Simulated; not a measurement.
# An S vacancy in chalcopyrite AgInS2, 63 atoms, charge +2, part 2 of 2

unnamed code, PAW. The steps go on from the part before.

## 5. HSE06 on the same atoms

in.yaml

```yaml
crystal:
  lattice:
    - [11.606432, -0.000162, -0.000130]
    - [-0.000162, 11.606432, -0.000130]
    - [-0.000123, -0.000123, 11.327390]
  atoms:
    - { symbol: Ag, position: [0.015948, 0.000799, 0.989538] }
    - { symbol: Ag, position: [0.984312, 0.500908, 0.993349] }
    - { symbol: Ag, position: [0.497943, 0.014899, 0.009803] }
    - { symbol: Ag, position: [0.500157, 0.486949, 0.010730] }
    - { symbol: Ag, position: [0.001442, 0.250688, 0.249371] }
    - { symbol: Ag, position: [0.000413, 0.751792, 0.258849] }
    - { symbol: Ag, position: [0.500522, 0.251376, 0.278878] }
    - { symbol: Ag, position: [0.502148, 0.752103, 0.231627] }
    - { symbol: Ag, position: [0.213936, 0.030064, 0.781430] }
    - { symbol: Ag, position: [0.248288, 0.498746, 0.760203] }
    - { symbol: Ag, position: [0.751812, 0.003739, 0.760579] }
    - { symbol: Ag, position: [0.785192, 0.470979, 0.779676] }
    - { symbol: Ag, position: [0.270365, 0.256120, 0.499806] }
    - { symbol: Ag, position: [0.216096, 0.723957, 0.470818] }
    - { symbol: Ag, position: [0.730747, 0.242937, 0.500712] }
    - { symbol: Ag, position: [0.788731, 0.778210, 0.469369] }
    - { symbol: In, position: [0.998384, 0.011594, 0.500167] }
    - { symbol: In, position: [0.001793, 0.489783, 0.499962] }
    - { symbol: In, position: [0.518379, 0.968310, 0.492505] }
    - { symbol: In, position: [0.480113, 0.530545, 0.491784] }
    - { symbol: In, position: [0.252218, 0.004237, 0.252917] }
    - { symbol: In, position: [0.239582, 0.491281, 0.238882] }
    - { symbol: In, position: [0.759912, 0.009322, 0.238192] }
    - { symbol: In, position: [0.747520, 0.496926, 0.253087] }
    - { symbol: In, position: [0.250404, 0.249715, 0.999443] }
    - { symbol: In, position: [0.244331, 0.746421, 0.011740] }
    - { symbol: In, position: [0.748134, 0.252125, 0.999438] }
    - { symbol: In, position: [0.755511, 0.753636, 0.010609] }
    - { symbol: In, position: [0.999943, 0.251182, 0.750878] }
    - { symbol: In, position: [0.999938, 0.750448, 0.741652] }
    - { symbol: In, position: [0.500163, 0.250526, 0.738825] }
    - { symbol: In, position: [0.499693, 0.749860, 0.792302] }
    - { symbol: S, position: [0.128401, 0.125149, 0.125752] }
    - { symbol: S, position: [0.113437, 0.620530, 0.122918] }
    - { symbol: S, position: [0.624316, 0.136684, 0.132445] }
    - { symbol: S, position: [0.630258, 0.618967, 0.120331] }
    - { symbol: S, position: [0.126371, 0.135753, 0.619895] }
    - { symbol: S, position: [0.121181, 0.616130, 0.627230] }
    - { symbol: S, position: [0.615947, 0.107310, 0.626099] }
    - { symbol: S, position: [0.374694, 0.362989, 0.133417] }
    - { symbol: S, position: [0.368901, 0.880286, 0.121361] }
    - { symbol: S, position: [0.870199, 0.373723, 0.127476] }
    - { symbol: S, position: [0.885399, 0.880688, 0.121060] }
    - { symbol: S, position: [0.383386, 0.104581, 0.391922] }
    - { symbol: S, position: [0.361481, 0.630780, 0.346199] }
    - { symbol: S, position: [0.870225, 0.131191, 0.375691] }
    - { symbol: S, position: [0.879032, 0.614255, 0.375460] }
    - { symbol: S, position: [0.129676, 0.368774, 0.376456] }
    - { symbol: S, position: [0.121367, 0.886478, 0.376505] }
    - { symbol: S, position: [0.617176, 0.395443, 0.393013] }
    - { symbol: S, position: [0.639782, 0.868988, 0.348018] }
    - { symbol: S, position: [0.120840, 0.373645, 0.879877] }
    - { symbol: S, position: [0.130683, 0.862459, 0.869593] }
    - { symbol: S, position: [0.622227, 0.371552, 0.869904] }
    - { symbol: S, position: [0.627226, 0.882160, 0.891311] }
    - { symbol: S, position: [0.382215, 0.391949, 0.625656] }
    - { symbol: S, position: [0.499672, 0.748996, 0.580741] }
    - { symbol: S, position: [0.872666, 0.364480, 0.618320] }
    - { symbol: S, position: [0.878471, 0.884898, 0.627749] }
    - { symbol: S, position: [0.376472, 0.130521, 0.870112] }
    - { symbol: S, position: [0.371526, 0.617873, 0.891148] }
    - { symbol: S, position: [0.877820, 0.128284, 0.879315] }
    - { symbol: S, position: [0.869467, 0.637076, 0.869331] }
  symmetry: { detect: false }
kpoints:
  mp_grid: { grid: [1, 1, 1], shift: [0.25, 0.25, 0.25] }
hamiltonian:
  xc: hse06
total_charge: 2
scf:
  occupations: { method: fermi_dirac, width: 0.01 }
output:
  forces: true
  eigenvalues: true
  populations: true
  charged_corrections: { epsilon: 9 }
  eigenstates: { kpoints: [[0.25, 0.25, 0.25]], e_range: [-6.0, 6.0], localisation: true }
```

Launch:

```
$ dft run in.yaml --threads 8 --pin off --max-ram 118750MiB --runs-dir r --events-out ev --progress --plain --backend cuda --devices 0, --max-vram 170GiB
```

Output:

```text
Pseudopotentials: kind: paw
Functional definition: HSE06
  parameter a = 0.25
  parameter omega = 0.11/bohr
  exchange = pbe_x - a*pbe_x_sr(omega) + a*exact_x_sr(omega)
  correlation = pbe_c
Crystal: 63 atoms, lattice volume = 1525.904 Å³
Basis set: ecut = 420 eV, 29797 PW (Γ), exchange–correlation on 160×160×160 points (8 copies of the dense FFT grid, shifted against one another)
Bands: 418, of which v1, the nominal top of the filled ones, is band 348 counted from 1 (347 counted from 0)
Symmetry: 1 space group operations
k-points: 1
Non-local potential: Ag, projectors of the file, l = 0: 3, l = 1: 2, l = 2: 2, l = 3: 1
Non-local potential: In, projectors of the file, l = 0: 2, l = 1: 2, l = 2: 2, l = 3: 2
Non-local potential: S, projectors of the file, l = 0: 2, l = 1: 2, l = 2: 2
PAW form: soft (Blöchl's): semilocal exchange-correlation on the pseudo side does not see the compensation charge
PAW frozen core: Ag, regenerated for the run's functional, and the local potential with it (the file was generated under x = pbe(κ = 0.804, μ = 0.2195149727645171), c = pbe(β = 0.06672455060314922))
PAW frozen core: In, regenerated for the run's functional, and the local potential with it (the file was generated under x = pbe(κ = 0.804, μ = 0.2195149727645171), c = pbe(β = 0.06672455060314922))
PAW frozen core: S, regenerated for the run's functional, and the local potential with it (the file was generated under x = pbe(κ = 0.804, μ = 0.2195149727645171), c = pbe(β = 0.06672455060314922))
PAW one-centre angular grid: Ag, 590 points (default); XC on 96 Gauss nodes
PAW one-centre angular grid: In, 590 points (default); XC on 64 Gauss nodes
PAW one-centre angular grid: S, 110 points (default); XC on 64 Gauss nodes
Initial density: superposition of atomic densities (neutral atoms scaled as one to the charged cell's electrons: chi_scale 0, normalization atom), corrected by the library's trained network
Initial wavefunctions: pseudopotential atomic-orbital guess
Functional: x = pbe(κ = 0.804, μ = 0.2195149727645171), c = pbe(β = 0.06672455060314922), warm-up for x = pbe(κ = 0.804, μ = 0.2195149727645171) + 0.25 (exact − pbe) at short range (hse, ω = 0.20786987370883472 Å⁻¹), c = pbe(β = 0.06672455060314922); HSE06 as pw.x's `hse` composes it (authors' and Libxc's form: `xc: wpbeh`)
SCF iter   1: F=—  HF=-239018.337742 eV  |F-HF|=—  |Δ(HF+E_count)|=         —  Δρ=1.17e-2  dr2=2.70e0  ethr=1.77e-3  ⟨swp⟩=10.0  Hψ=1857  notcnv=0
preconditioner: auto → none  [insulator: Δε(μ)=1.259 eV  Ē_g=11.654 eV  σ=0.010 eV  W_gap=1.00  n_scr=364 (ndim 8)  ℏωp=22.7 eV  f_vac=0.079  D(μ)=0.00/eV (n_scr^D=0)]
SCF iter   2: F=—  HF=-239018.017556 eV  |F-HF|=—  |Δ(HF+E_count)|=   3.20e-1  Δρ=9.04e-3  dr2=1.93e0  ethr=3.87e-4  ⟨swp⟩=15.0  Hψ=1355  notcnv=0  defer=7
iter 3 solved again at ethr=1.19e-5 eV; its pass at ethr=2.78e-4 eV (dr2=8.29e-2 eV) is discarded
SCF iter   3: F=—  HF=-239017.596446 eV  |F-HF|=—  |Δ(HF+E_count)|=   4.21e-1  Δρ=1.14e-3  dr2=8.33e-2  ethr=1.19e-5  ⟨swp⟩=6.0  Hψ=2172  notcnv=0  defer=29
SCF iter   4: F=—  HF=-239017.585117 eV  |F-HF|=—  |Δ(HF+E_count)|=   1.13e-2  Δρ=6.36e-4  dr2=1.44e-2  ethr=1.19e-5  ⟨swp⟩=9.0  Hψ=1171  notcnv=0  defer=27
SCF iter   5: F=—  HF=-239017.584459 eV  |F-HF|=—  |Δ(HF+E_count)|=   6.58e-4  Δρ=3.25e-4  dr2=1.91e-3  ethr=2.06e-6  ⟨swp⟩=10.0  Hψ=1066  notcnv=0  defer=9
SCF iter   6: F=—  HF=-239017.585221 eV  |F-HF|=—  |Δ(HF+E_count)|=   7.63e-4  Δρ=1.51e-4  dr2=7.17e-4  ethr=2.74e-7  ⟨swp⟩=6.0  Hψ=1183  notcnv=0  defer=9
SCF iter   7: F=—  HF=-239017.585282 eV  |F-HF|=—  |Δ(HF+E_count)|=   6.10e-5  Δρ=6.33e-5  dr2=1.24e-4  ethr=1.03e-7  ⟨swp⟩=5.0  Hψ=896  notcnv=0  defer=9
SCF iter   8: F=-239017.585310 eV  HF=-239017.585314 eV  |F-HF|=4.81e-6  |Δ(HF+E_count)|=   3.19e-5  Δρ=2.53e-5  dr2=1.88e-5  ethr=1.78e-8  ⟨swp⟩=6.0  Hψ=917  notcnv=0  defer=7
SCF 1 stopped early in 8 iterations: F = -239017.585310 eV  dr2 = 1.88e-5
Initial density: handed on by an earlier stage of this run
Initial wavefunctions: those handed on with the density
Functional: x = pbe(κ = 0.804, μ = 0.2195149727645171) + 0.25 (exact − pbe) at short range (hse, ω = 0.20786987370883472 Å⁻¹), c = pbe(β = 0.06672455060314922); HSE06 as pw.x's `hse` composes it (authors' and Libxc's form: `xc: wpbeh`)
Exchange kernel: α = 0.2500, screened, ω = 0.2079 Å⁻¹, Wigner–Seitz truncation, v(0) = 965.2622 eV·Å³, q-mesh 1×1×1, nearest image of the exchange supercell L = 11.33 Å, pair-density grid 54×54×54, without the augmentation charges, whose exchange is taken in its separable form (sized by the pseudopotential files, 80×80×80 at the most)
Frozen-core exchange: fock
SCF iter   1: F=—  HF=-239153.364070 eV  |F-HF|=—  |Δ(HF+E_count)|=         —  Δρ=8.83e-3  dr2=1.59e0  ethr=2.71e-8  ⟨swp⟩=20.0  Hψ=2987  notcnv=1
preconditioner: auto → none  [insulator: Δε(μ)=2.033 eV  Ē_g=13.449 eV  σ=0.010 eV  W_gap=1.00  n_scr=364 (ndim 8)  ℏωp=22.7 eV  f_vac=0.084  D(μ)=0.00/eV (n_scr^D=0)]
[... 4 lines left out ...]
SCF iter   6: F=—  HF=-239153.180188 eV  |F-HF|=—  |Δ(HF+E_count)|=   1.38e-3  Δρ=1.31e-4  dr2=1.35e-3  ethr=2.71e-8  ⟨swp⟩=5.0  Hψ=1627  notcnv=0
SCF iter   7: F=-239153.179908 eV  HF=-239153.179933 eV  |F-HF|=2.49e-5  |Δ(HF+E_count)|=   2.55e-4  Δρ=3.94e-5  dr2=6.81e-5  ethr=2.71e-8  ⟨swp⟩=4.0  Hψ=1003  notcnv=0
SCF 2 stopped early in 7 iterations: F = -239153.179908 eV  dr2 = 6.81e-5
  Residual-converged pass: ⟨swp⟩=4.0  Hψ=1283  notcnv=0  max |occ|·‖R‖ = 5.9e-6 eV (tolerance 6.7e-6 eV)  dr2=6.83e-5  dr2_onsite=1.83e-6  max |Δocc| = 0.0e0
hybrid outer 1: dexx = +2.830e-1 eV, tail = 4.37e-4 eV
SCF iter   1: F=—  HF=-239153.176600 eV  |F-HF|=—  |Δ(HF+E_count)|=         —  Δρ=5.52e-5  dr2=9.00e-5  ethr=3.14e-7  ⟨swp⟩=15.0  Hψ=1161  notcnv=0
preconditioner: auto → none  [insulator: Δε(μ)=1.907 eV  Ē_g=13.372 eV  σ=0.010 eV  W_gap=1.00  n_scr=364 (ndim 8)  ℏωp=22.7 eV  f_vac=0.091  D(μ)=0.00/eV (n_scr^D=0)]
SCF iter   2: F=—  HF=-239153.176585 eV  |F-HF|=—  |Δ(HF+E_count)|=   1.44e-5  Δρ=2.12e-5  dr2=1.36e-5  ethr=1.20e-8  ⟨swp⟩=3.0  Hψ=975  notcnv=0
SCF iter   3: F=—  HF=-239153.176589 eV  |F-HF|=—  |Δ(HF+E_count)|=   3.35e-6  Δρ=1.41e-5  dr2=4.84e-6  ethr=1.82e-9  ⟨swp⟩=8.0  Hψ=1083  notcnv=0  defer=10
SCF iter   4: F=—  HF=-239153.176588 eV  |F-HF|=—  |Δ(HF+E_count)|=   9.95e-7  Δρ=3.27e-6  dr2=3.68e-7  ethr=6.33e-10  ⟨swp⟩=8.0  Hψ=999  notcnv=0  defer=3
SCF iter   5: F=—  HF=-239153.176588 eV  |F-HF|=—  |Δ(HF+E_count)|=   4.29e-7  Δρ=3.18e-6  dr2=3.24e-7  ethr=4.34e-11  ⟨swp⟩=13.0  Hψ=1347  notcnv=0  defer=3
SCF iter   6: F=-239153.176588 eV  HF=-239153.176588 eV  |F-HF|=1.02e-8  |Δ(HF+E_count)|=   7.21e-8  Δρ=7.09e-7  dr2=1.44e-8  ethr=4.34e-11  ⟨swp⟩=5.0  Hψ=868  notcnv=0  defer=2
SCF 3 converged in 6 iterations: F = -239153.176588 eV  dr2 = 1.44e-8
  Residual-converged pass: ⟨swp⟩=3.0  Hψ=1014  notcnv=0  max |occ|·‖R‖ = 2.1e-6 eV (tolerance 2.5e-6 eV)  dr2=1.55e-8  dr2_onsite=8.13e-10  max |Δocc| = 0.0e0
[... from here the SCF cycle lines were not kept, up to the last twenty ...]
hybrid outer 2: dexx = +7.617e-6 eV, tail = 1.47e-7 eV, Δε = 4.66e-3 eV (about 1.08e-4 eV left of the loop's levels), ΔF = 1.76e-2 eV/Å (tail 1.77e-3)
SCF iter   1: F=—  HF=-239153.176589 eV  |F-HF|=—  |Δ(HF+E_count)|=         —  Δρ=1.58e-6  dr2=2.36e-8  ethr=1.05e-10  ⟨swp⟩=20.0  Hψ=1349  notcnv=4
preconditioner: auto → none  [insulator: Δε(μ)=1.906 eV  Ē_g=13.372 eV  σ=0.010 eV  W_gap=1.00  n_scr=364 (ndim 8)  ℏωp=22.7 eV  f_vac=0.091  D(μ)=0.00/eV (n_scr^D=0)]
SCF iter   2: F=-239153.176589 eV  HF=-239153.176589 eV  |F-HF|=1.98e-9  |Δ(HF+E_count)|=   6.37e-9  Δρ=4.83e-7  dr2=3.41e-9  ethr=8.25e-12 (applied; sched 3.08e-12)  ⟨swp⟩=4.0  Hψ=771  notcnv=0  defer=1
SCF 4 converged in 2 iterations: F = -239153.176589 eV  dr2 = 3.41e-9
  Residual-converged pass: ⟨swp⟩=3.0  Hψ=1006  notcnv=0  max |occ|·‖R‖ = 1.4e-6 eV (tolerance 1.6e-6 eV)  dr2=3.97e-9  dr2_onsite=4.96e-10  max |Δocc| = 0.0e0
hybrid outer 3: dexx = +3.842e-9 eV, tail = 7.73e-9 eV, Δε = 7.69e-5 eV (about 2.07e-5 eV left of the loop's levels), ΔF = 1.76e-4 eV/Å (tail 4.66e-4)
NSCF: frozen V_eff on 1 k-points
hybrid SCF converged: 3 outer / 15 inner (+8 warm-up), last move |dexx| = 3.84e-9 eV, tail = 7.73e-9 eV
Stability not checked: this state was not tested for a lower state beside it, because the functional holds exact exchange (a hybrid, or Hartree-Fock), whose exchange loop this test does not read (fock_operator; see scf.lower_state_search)
Free energy (F): -239153.176589 eV
Harris-Foulkes:  -239153.176589 eV  (|F-HF|=1.98e-9)
Internal energy: -239153.176589 eV  (E = F + TS)
E sigma→0 (E₀):  -239153.176589 eV
Fermi energy:    7.342628 eV
--- Per-component energies (eV) ---
  E_band       = -8563.009292
  E_kinetic    = 15660.260943
  E_local      = -82023.445186  (includes V_loc(G=0)·N_el)
  E_nonlocal   = 8097.766794
  E_hartree    = 35458.669538
  E_xc         = -7480.235507
  E_vxc        = -6381.260567  (∫ρ·V_xc dr)
  E_exx        = -2149.634546  (= α·E_x^exact, valence–valence)
  E_paw        = -147489.851166  (= ΣΔE_a)
  E_vpaw       = -10534.408001  (= ΣTr[D̂ρ^β])
  E_aug_tail   = 0.005558  (compensation charges beyond the density's cutoff)
  E_ewald      = -59222.737402
  E_core_change = -3.975677  (= ΣΔE_core)
  E_smearing   = -0.000000  (= −TS)
  E_closure    = 0.000062  (closes the sum)
  E_deformation_potential = 26.141505  (in the stress; not in F)
  Σ components = -239153.176589   (vs F -239153.176589, Δ=0.00e0)
--- Forces (eV/Å), atoms counted from 1 ---
  atom   1  Ag    -0.02535001    -0.01754581     0.00099485
  atom   2  Ag    -0.00408349    -0.00616172    -0.00950016
  atom   3  Ag    -0.02373681     0.01210835    -0.00336305
  atom   4  Ag     0.00855781    -0.04727463    -0.00864927
  atom   5  Ag    -0.01470921    -0.01117370    -0.02462404
  atom   6  Ag    -0.01145435    -0.00154039    -0.03684468
  atom   7  Ag     0.00328863    -0.01476333    -0.00060972
  atom   8  Ag    -0.02335221    -0.02233556    -0.01748126
  atom   9  Ag     0.09897933    -0.07718785    -0.10665626
  atom  10  Ag    -0.02183157    -0.01327235    -0.02657036
  atom  11  Ag     0.00261922    -0.01143471    -0.02377021
  atom  12  Ag    -0.09342502     0.07223433    -0.11158261
  atom  13  Ag    -0.00104595    -0.00875441    -0.00089105
  atom  14  Ag     0.06898530     0.07341362     0.09635959
  atom  15  Ag    -0.02313799    -0.00878897    -0.00938904
  atom  16  Ag    -0.07790128    -0.07978004     0.09778026
  atom  17  In     0.01577938     0.02927526    -0.00297988
  atom  18  In    -0.03358851    -0.04831008    -0.00550266
  atom  19  In     0.08366255     0.10176492    -0.09955791
  atom  20  In    -0.05814431    -0.09511075    -0.08180305
  atom  21  In    -0.02357409    -0.01628228    -0.02051267
  atom  22  In     0.00315919    -0.02811561    -0.01329330
  atom  23  In    -0.00805520     0.01789757    -0.00968994
  atom  24  In     0.00185347     0.00087541    -0.00954084
  atom  25  In     0.00556226     0.01585873     0.05026829
  atom  26  In    -0.04084647     0.00016357    -0.00036694
  atom  27  In    -0.00752446    -0.03906345     0.04226932
  atom  28  In     0.02205704    -0.01239058     0.00710179
  atom  29  In    -0.01704385    -0.00781867    -0.01943091
  atom  30  In    -0.00592414    -0.00426304     0.02470192
  atom  31  In    -0.01780061    -0.00126327     0.04817113
  atom  32  In     0.00674705     0.00142587     0.03564070
  atom  33  S      0.44522510     0.00783605     0.02807890
  atom  34  S      0.44531271     0.01301165     0.00768914
  atom  35  S      0.44390850     0.02699555    -0.01323324
  atom  36  S      0.46080673     0.04858910     0.01164902
  atom  37  S     -0.38833379    -0.00763875    -0.06634219
  atom  38  S     -0.37277293     0.03499682     0.03126188
  atom  39  S     -0.42293196    -0.07872910    -0.02968677
  atom  40  S     -0.44967107    -0.00811656    -0.03437077
  atom  41  S     -0.42555960    -0.01312652    -0.00333387
  atom  42  S     -0.42069409     0.01961193     0.00493463
  atom  43  S     -0.41816617    -0.01448021     0.00652598
  atom  44  S      0.01228385    -0.53185707     0.02743874
  atom  45  S      0.05286139    -0.36906303     0.06082254
  atom  46  S      0.02511019    -0.40605406     0.01142028
  atom  47  S     -0.01501396    -0.46828137     0.02906288
  atom  48  S     -0.00758266     0.42925143     0.02361445
  atom  49  S      0.03307407     0.47735053     0.04570126
  atom  50  S      0.00064216     0.53541589     0.02726648
  atom  51  S     -0.04702100     0.40568972     0.08448339
  atom  52  S      0.01991928    -0.42324912     0.00475641
  atom  53  S      0.02488584    -0.48301961    -0.03049904
  atom  54  S     -0.05850214    -0.37241701    -0.06632844
  atom  55  S     -0.07669684    -0.48606911    -0.01178442
  atom  56  S      0.43232507     0.08557506    -0.01437811
  atom  57  S     -0.00610917     0.01034733     0.15790326
  atom  58  S      0.41739891     0.03497401    -0.03344769
  atom  59  S      0.38328531    -0.01942900     0.05352798
  atom  60  S      0.06860183     0.37085083    -0.07294107
  atom  61  S      0.08281870     0.50122863     0.00549864
  atom  62  S     -0.00658590     0.44463139     0.01716368
  atom  63  S     -0.02154526     0.48279196    -0.02313664
  max |Σ_I F_I| component: 5.24e-6 eV/Å
--- Charged-cell corrections in eV (Makov–Payne, q = +2.000 e, ε = 9.000) ---
  F (periodic)     = -239153.176589  (uncorrected; the corrections below are reported, never added to it)
  E_corr1          = +0.788463  (monopole, q²α_M/2εL)
  F Makov-Payne    = -239152.388126  (F + E_corr1; no measured alignment; for a localised charge, not one spread in a band: unchecked)
--- Band table (eV) ---
  k-point 0: bands = [... 336 lower levels ..., "5.8155", "5.8373", "5.8623", "5.9035", "5.9745", "5.9975", "6.0851", "6.1156", "6.1284", "6.1880", "6.2850", "6.3898", "8.2954", "8.9519", "9.3295", "9.3858", "9.6333", "9.7151", "9.7856", "9.8698", "9.9601", "9.9986", "10.1239", "10.1463", ... 58 higher levels ...]
--- Löwdin populations: 63 sites ---
  site symbol       q [e]
     0     Ag     18.3934
     1     Ag     18.3923
     2     Ag     18.3882
     3     Ag     18.3868
     4     Ag     18.3862
     5     Ag     18.3978
     6     Ag     18.3885
     7     Ag     18.3854
     8     Ag     18.4140
     9     Ag     18.3855
    10     Ag     18.3864
    11     Ag     18.4146
    12     Ag     18.3869
    13     Ag     18.4034
    14     Ag     18.3853
    15     Ag     18.4059
    16     In     12.4031
    17     In     12.4002
    18     In     12.3674
    19     In     12.3619
    20     In     12.3953
    21     In     12.4123
    22     In     12.4186
    23     In     12.3934
    24     In     12.4186
    25     In     12.4006
    26     In     12.4213
    27     In     12.3997
    28     In     12.4387
    29     In     12.3906
    30     In     12.3939
    31     In     12.3077
    32      S      6.4629
    33      S      6.4593
    34      S      6.4618
    35      S      6.4698
    36      S      6.4684
    37      S      6.4661
    38      S      6.4592
    39      S      6.4622
    40      S      6.4723
    41      S      6.4651
    42      S      6.4636
    43      S      6.4562
    44      S      6.4556
    45      S      6.4678
    46      S      6.4778
    47      S      6.4640
    48      S      6.4787
    49      S      6.4571
    50      S      6.4506
    51      S      6.4722
    52      S      6.4760
    53      S      6.4765
    54      S      6.4436
    55      S      6.4574
    56      S      6.3968
    57      S      6.4655
    58      S      6.4634
    59      S      6.4770
    60      S      6.4369
    61      S      6.4700
    62      S      6.4773
  spilling = 0.004375 (of n_electrons = 696.000000)
```

Run time: 29 s. Hardware: 1 × NVIDIA GB200 with 8 threads of Arm Neoverse-V2, shared host; peak host memory 4.8 GiB.

Spacing of the frontier levels at the single k point (¼, ¼, ¼): 1.91 eV (6.390 to 8.295 eV).

Frontier states and how far they spread:

| level (eV) | spin | filling | atoms sharing it | main element | its share | largest atom |
| --- | --- | --- | --- | --- | --- | --- |
| -0.39 | both | 2.00 | 39.5 | S | 0.58 | – |
| -0.30 | both | 2.00 | 37.5 | S | 0.61 | – |
| -0.27 | both | 2.00 | 35.0 | S | 0.60 | – |
| -0.26 | both | 2.00 | 41.6 | S | 0.61 | – |
| -0.20 | both | 2.00 | 31.1 | S | 0.59 | – |
| -0.10 | both | 2.00 | 47.0 | S | 0.63 | – |
| 0.00 | both | 2.00 | 42.8 | S | 0.63 | – |
| 1.91 | both | 0.00 | 14.6 | S | 0.47 | In19 (0.16) |

## 6. Results

This closing draws on all 2 parts.

| level | time | top filled to lowest empty (eV) |
| --- | --- | --- |
| PBEsol, relaxation | 8.7 s (GPU) | 1.17 |
| HSE06 | 30 s (GPU) | 2.17 |
| HSE06, at the band's top | 29 s (GPU) | 1.91 |

```
                   quantity                              value
                 relaxation  11 recorded steps, 1.37 eV gained
              largest shift                      1.00 Å (In20)
barrier forwards, backwards                      0.95, 0.96 eV
                       jump                        S by 3.93 Å
            band iterations                                 15
    top less start by HSE06                            0.75 eV
```

**What this shows.** The relaxation lowers the energy by 1.37 eV; the largest shift is 1.00 Å (In20). The PBEsol barrier is 0.95 eV forwards and 0.96 eV back, about 37 times kT at 300 K, without charge corrections. The cell's size and k points aren't converged for it. The top is a first-order saddle. On the same two geometries HSE06 gives 0.75 eV. At the same k points, PBEsol gives a spacing 1.00 eV smaller than the 2.17 eV of HSE06. In a defect cell this spacing can involve defect levels, so it need not be the gap.
